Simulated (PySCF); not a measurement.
# Yb2S3: forces at shaken geometries

How stiff is Yb2S3? Its atoms are displaced at random by several amounts. It is a constructed species; whether it can be made isn't addressed.

The runs use PySCF 2.14.0; B3LYP, Yb lcecp-1-SVP with ECP59, S def2-SVP; scalar-relativistic core potentials, no spin–orbit coupling.

4 further runs of the same task are left out: 2 for a known fault of the program, 2 that didn't finish.

## 1. Starting geometry

5 atoms, charge 0, spin multiplicity 1.

Bond lengths: Yb1–S3 2.537 Å, Yb1–S4 2.305 Å, Yb2–S3 2.537 Å, Yb2–S5 2.305 Å. Angles: S3–Yb1–S4 123.8°, S3–Yb2–S5 123.8°, Yb1–S3–Yb2 130.2°.

As a file:

```xyz
5

Yb    0.5359   -0.2682    2.3011
Yb    0.5359   -0.2682   -2.3011
S     1.4919   -0.7467    0.0000
S    -1.5002    0.7508    2.6580
S    -1.5002    0.7508   -2.6580
```

Formal oxidation states: Yb +3. Each metal's 13 4f electrons lie in its core potential, so multiplicities, spins and levels count the valence alone. An earlier session relaxed this geometry at B3LYP, Yb lcecp-1-SVP with ECP59, S def2-SVP (singlet, point group C2v).

Its energy there is -1273.260013 Eh.

## 2. Atoms moved at random, σ = 0.03 Å

Contents of run.py (the lines that set the calculation):

```python
mol = gto.M(atom='''
Yb     0.51085    -0.27667     2.31372
Yb     0.45523    -0.26872    -2.29329
S      1.52470    -0.73550     0.03681
S     -1.48181     0.75074     2.66816
S     -1.44560     0.74867    -2.72540''',
    basis={'Yb': 'lcecp-1-SVP', 'S': 'def2-SVP'},
    ecp={'Yb': 'lcecp-1-SVP'},
    charge=0, spin=0)
mf = dft.RKS(mol, xc='B3LYP')
mf.grids.atom_grid = (50, 194)  # f atoms: unpruned, at least (60, 302)
mf = mf.density_fit()  # fitting sets: Yb AutoAux, S def2-universal-JKFIT
mf.conv_tol = 1e-08; mf.max_cycle = 55
mf.kernel(dm0)  # dm0: the density of the relaxed state
```

Launch:

```
OMP_NUM_THREADS=2 python run.py
```

What it wrote:

```text
init E= -1273.28417111087
  HOMO = -0.197427377000324  LUMO = -0.108391051546212  gap/eV = 2.42280
cycle= 1 E= -1273.250834104  delta_E= 0.0333  |g|= 0.0874  |ddm|= 0.307
  HOMO = -0.211138696423223  LUMO = -0.106676504908523  gap/eV = 2.84256
cycle= 2 E= -1273.23860914326  delta_E= 0.0122  |g|=  0.2  |ddm|= 0.454
  HOMO = -0.20373635492955  LUMO = -0.112586891135722  gap/eV = 2.48030
cycle= 3 E= -1273.2540088812  delta_E= -0.0154  |g|= 0.0155  |ddm|= 0.302
  HOMO = -0.205380235696587  LUMO = -0.111908964300151  gap/eV = 2.54348
cycle= 4 E= -1273.25406292629  delta_E= -5.4e-05  |g|= 0.00835  |ddm|= 0.0309
  HOMO = -0.204805346939707  LUMO = -0.111976058911453  gap/eV = 2.52601
cycle= 5 E= -1273.25408443398  delta_E= -2.15e-05  |g|= 0.00407  |ddm|= 0.0176
  HOMO = -0.204864328264841  LUMO = -0.112084511277184  gap/eV = 2.52467
cycle= 6 E= -1273.25409060192  delta_E= -6.17e-06  |g|= 0.00127  |ddm|= 0.00769
  HOMO = -0.204838175460101  LUMO = -0.112015101891606  gap/eV = 2.52584
cycle= 7 E= -1273.25409123428  delta_E= -6.32e-07  |g|= 0.000435  |ddm|= 0.00278
  HOMO = -0.204850371158848  LUMO = -0.111998983859949  gap/eV = 2.52661
cycle= 8 E= -1273.25409132032  delta_E= -8.6e-08  |g|= 0.000116  |ddm|= 0.00103
  HOMO = -0.204841063388995  LUMO = -0.112004431446624  gap/eV = 2.52621
cycle= 9 E= -1273.2540913272  delta_E= -6.87e-09  |g|= 3.69e-05  |ddm|= 0.000347
  HOMO = -0.204843355347795  LUMO = -0.112006945141696  gap/eV = 2.52621
Extra cycle  E= -1273.25409132624  delta_E= 9.55e-10  |g|= 6.51e-05  |ddm|= 0.000155
converged SCF energy = -1273.25409132624
```

Wall time 6.4 s (2 threads of Arm Neoverse V2, shared host).

It gives: E = -1273.254091 Eh (+0.161 eV from the relaxed state), HOMO -5.57 eV, LUMO -3.05 eV, Mulliken charge on Yb1 +0.57 e, largest force component 2.427 eV/Å. 

```tsv
atom	Fx	Fy	Fz (eV/Å)
Yb1	0.772	-0.390	-0.084
Yb2	2.427	-1.288	0.764
S3	-0.254	0.116	-0.333
S4	-0.730	0.371	0.081
S5	-2.215	1.192	-0.429
```

## 3. Atoms moved at random, σ = 0.1 Å

Contents of run.py (the lines that set the calculation):

```python
mol = gto.M(atom='''
Yb     0.61421    -0.27502     2.33256
Yb     0.50850    -0.34880    -2.26885
S      1.43769    -0.81881     0.06982
S     -1.42692     0.86955     2.64103
S     -1.57011     0.79159    -2.77456''',
    basis={'Yb': 'lcecp-1-SVP', 'S': 'def2-SVP'},
    ecp={'Yb': 'lcecp-1-SVP'},
    charge=0, spin=0)
mf = dft.RKS(mol, xc='B3LYP')
mf.grids.atom_grid = (50, 194)  # f atoms: unpruned, at least (60, 302)
mf = mf.density_fit()  # fitting sets: Yb AutoAux, S def2-universal-JKFIT
mf.conv_tol = 1e-08; mf.max_cycle = 55
mf.kernel(dm0)  # dm0: the density of the relaxed state
```

Launch:

```
OMP_NUM_THREADS=2 python run.py
```

What it wrote:

```text
init E= -1273.20751536638
  HOMO = -0.221107705476406  LUMO = -0.134360935515875  gap/eV = 2.36050
cycle= 1 E= -1273.2469081018  delta_E= -0.0394  |g|= 0.126  |ddm|= 0.366
  HOMO = -0.170877704577397  LUMO = -0.126050120726778  gap/eV = 1.21982
cycle= 2 E= -1273.17506160705  delta_E= 0.0718  |g|= 0.453  |ddm|= 0.877
  HOMO = -0.194438725067314  LUMO = -0.117770709178058  gap/eV = 2.08624
cycle= 3 E= -1273.25334287623  delta_E= -0.0783  |g|= 0.0306  |ddm|= 0.674
  HOMO = -0.196458142464013  LUMO = -0.119947069128524  gap/eV = 2.08197
cycle= 4 E= -1273.25356633282  delta_E= -0.000223  |g|= 0.0158  |ddm|= 0.06
  HOMO = -0.196554235285335  LUMO = -0.119731785730488  gap/eV = 2.09045
cycle= 5 E= -1273.25362827102  delta_E= -6.19e-05  |g|= 0.0091  |ddm|= 0.0311
  HOMO = -0.196881936664187  LUMO = -0.119670659297375  gap/eV = 2.10103
cycle= 6 E= -1273.25365954624  delta_E= -3.13e-05  |g|= 0.00242  |ddm|= 0.0151
  HOMO = -0.196924175057321  LUMO = -0.119642513894168  gap/eV = 2.10294
cycle= 7 E= -1273.25366182749  delta_E= -2.28e-06  |g|= 0.000476  |ddm|= 0.00396
  HOMO = -0.196982009565067  LUMO = -0.119664454266595  gap/eV = 2.10392
cycle= 8 E= -1273.25366193665  delta_E= -1.09e-07  |g|= 0.000183  |ddm|= 0.00122
  HOMO = -0.196985551558506  LUMO = -0.119665826728243  gap/eV = 2.10398
cycle= 9 E= -1273.25366195534  delta_E= -1.87e-08  |g|= 5.73e-05  |ddm|= 0.000531
  HOMO = -0.196983628818793  LUMO = -0.119669766828813  gap/eV = 2.10382
cycle= 10 E= -1273.25366195775  delta_E= -2.41e-09  |g|= 1.49e-05  |ddm|= 0.000196
  HOMO = -0.196983429899156  LUMO = -0.119667669047168  gap/eV = 2.10387
Extra cycle  E= -1273.25366195794  delta_E= -1.88e-10  |g|= 1.61e-05  |ddm|= 8.33e-05
converged SCF energy = -1273.25366195794
```

Run time: 6.5 s. Hardware: 2 threads of Arm Neoverse V2, shared host.

It gives: E = -1273.253662 Eh (+0.173 eV from the relaxed state), HOMO -5.36 eV, LUMO -3.26 eV, Mulliken charge on Yb1 +0.60 e, largest force component 1.626 eV/Å. 

```tsv
atom	Fx	Fy	Fz (eV/Å)
Yb1	-1.071	0.621	0.640
Yb2	-1.578	0.864	-0.128
S3	0.185	-0.124	-0.777
S4	0.837	-0.471	-0.091
S5	1.626	-0.890	0.356
```

## 4. Atoms moved at random, σ = 0.1 Å

Contents of run.py (the lines that set the calculation):

```python
mol = gto.M(atom='''
Yb     0.56889    -0.15087     2.31541
Yb     0.36098    -0.35592    -2.22721
S      1.65282    -0.80596     0.06815
S     -1.53935     0.73266     2.72672
S     -1.47997     0.79861    -2.88307''',
    basis={'Yb': 'lcecp-1-SVP', 'S': 'def2-SVP'},
    ecp={'Yb': 'lcecp-1-SVP'},
    charge=0, spin=0)
mf = dft.RKS(mol, xc='B3LYP')
mf.grids.atom_grid = (50, 194)  # f atoms: unpruned, at least (60, 302)
mf = mf.density_fit()  # fitting sets: Yb AutoAux, S def2-universal-JKFIT
mf.conv_tol = 1e-08; mf.max_cycle = 55
mf.kernel(dm0)  # dm0: the density of the relaxed state
```

Launch:

```
OMP_NUM_THREADS=2 python run.py
```

What it wrote:

```text
init E= -1273.18554800486
  HOMO = -0.240567093645162  LUMO = -0.149963823088788  gap/eV = 2.46544
cycle= 1 E= -1273.25050143698  delta_E= -0.065  |g|= 0.113  |ddm|= 0.622
  HOMO = -0.19919584257704  LUMO = -0.113361104253284  gap/eV = 2.33568
cycle= 2 E= -1273.24991048716  delta_E= 0.000591  |g|= 0.131  |ddm|= 0.361
  HOMO = -0.204681073913548  LUMO = -0.118798155388318  gap/eV = 2.33699
cycle= 3 E= -1273.25530214468  delta_E= -0.00539  |g|= 0.028  |ddm|= 0.194
  HOMO = -0.206978007785395  LUMO = -0.118866896701542  gap/eV = 2.39763
cycle= 4 E= -1273.25555395715  delta_E= -0.000252  |g|= 0.00954  |ddm|= 0.0516
  HOMO = -0.206589952639113  LUMO = -0.11952592407189  gap/eV = 2.36913
cycle= 5 E= -1273.25557344606  delta_E= -1.95e-05  |g|= 0.00718  |ddm|= 0.0236
  HOMO = -0.206893394876054  LUMO = -0.119304810231185  gap/eV = 2.38341
cycle= 6 E= -1273.25559390534  delta_E= -2.05e-05  |g|= 0.00112  |ddm|= 0.0128
  HOMO = -0.206814686887701  LUMO = -0.119292132794775  gap/eV = 2.38161
cycle= 7 E= -1273.25559434821  delta_E= -4.43e-07  |g|= 0.000622  |ddm|= 0.00274
  HOMO = -0.206852814046096  LUMO = -0.119299980496787  gap/eV = 2.38243
cycle= 8 E= -1273.25559448527  delta_E= -1.37e-07  |g|= 0.000274  |ddm|= 0.00133
  HOMO = -0.206847130180617  LUMO = -0.119290951536477  gap/eV = 2.38252
cycle= 9 E= -1273.25559452473  delta_E= -3.95e-08  |g|= 4.97e-05  |ddm|= 0.00071
  HOMO = -0.206841310564893  LUMO = -0.119292397576349  gap/eV = 2.38233
cycle= 10 E= -1273.25559452716  delta_E= -2.43e-09  |g|= 1.97e-05  |ddm|= 0.000203
  HOMO = -0.20684329701262  LUMO = -0.119290402636503  gap/eV = 2.38244
Extra cycle  E= -1273.25559452736  delta_E= -1.96e-10  |g|= 2.24e-05  |ddm|= 9.52e-05
converged SCF energy = -1273.25559452736
```

Wall time 6.5 s (2 threads of Arm Neoverse V2, shared host).

Read off: E = -1273.255595 Eh (+0.120 eV from the relaxed state), HOMO -5.63 eV, LUMO -3.25 eV, Mulliken charge on Yb1 +0.59 e, largest force component 1.097 eV/Å. 

```tsv
atom	Fx	Fy	Fz (eV/Å)
Yb1	0.102	-0.040	-0.203
Yb2	1.097	-0.649	0.757
S3	-0.716	0.329	-0.279
S4	0.174	-0.101	-0.144
S5	-0.657	0.460	-0.131
```

## 5. Results

| σ (Å) | energy rise (eV) | harmonic estimate −½ F·u (eV) | largest force component (eV/Å) |
| --- | --- | --- | --- |
| 0.03 | 0.161 | 0.166 | 2.43 |
| 0.1 | 0.173 | 0.169 | 1.63 |
| 0.1 | 0.120 | 0.107 | 1.10 |

Every displacement raises the energy. For a harmonic well the rise equals −½ F·u; the two differ by at most 11 % here (a move with σ = 0.1 Å), from anharmonicity, the grid and the small forces left at the relaxed point. The bases are small and lack diffuse functions. Spin–orbit coupling is left out.
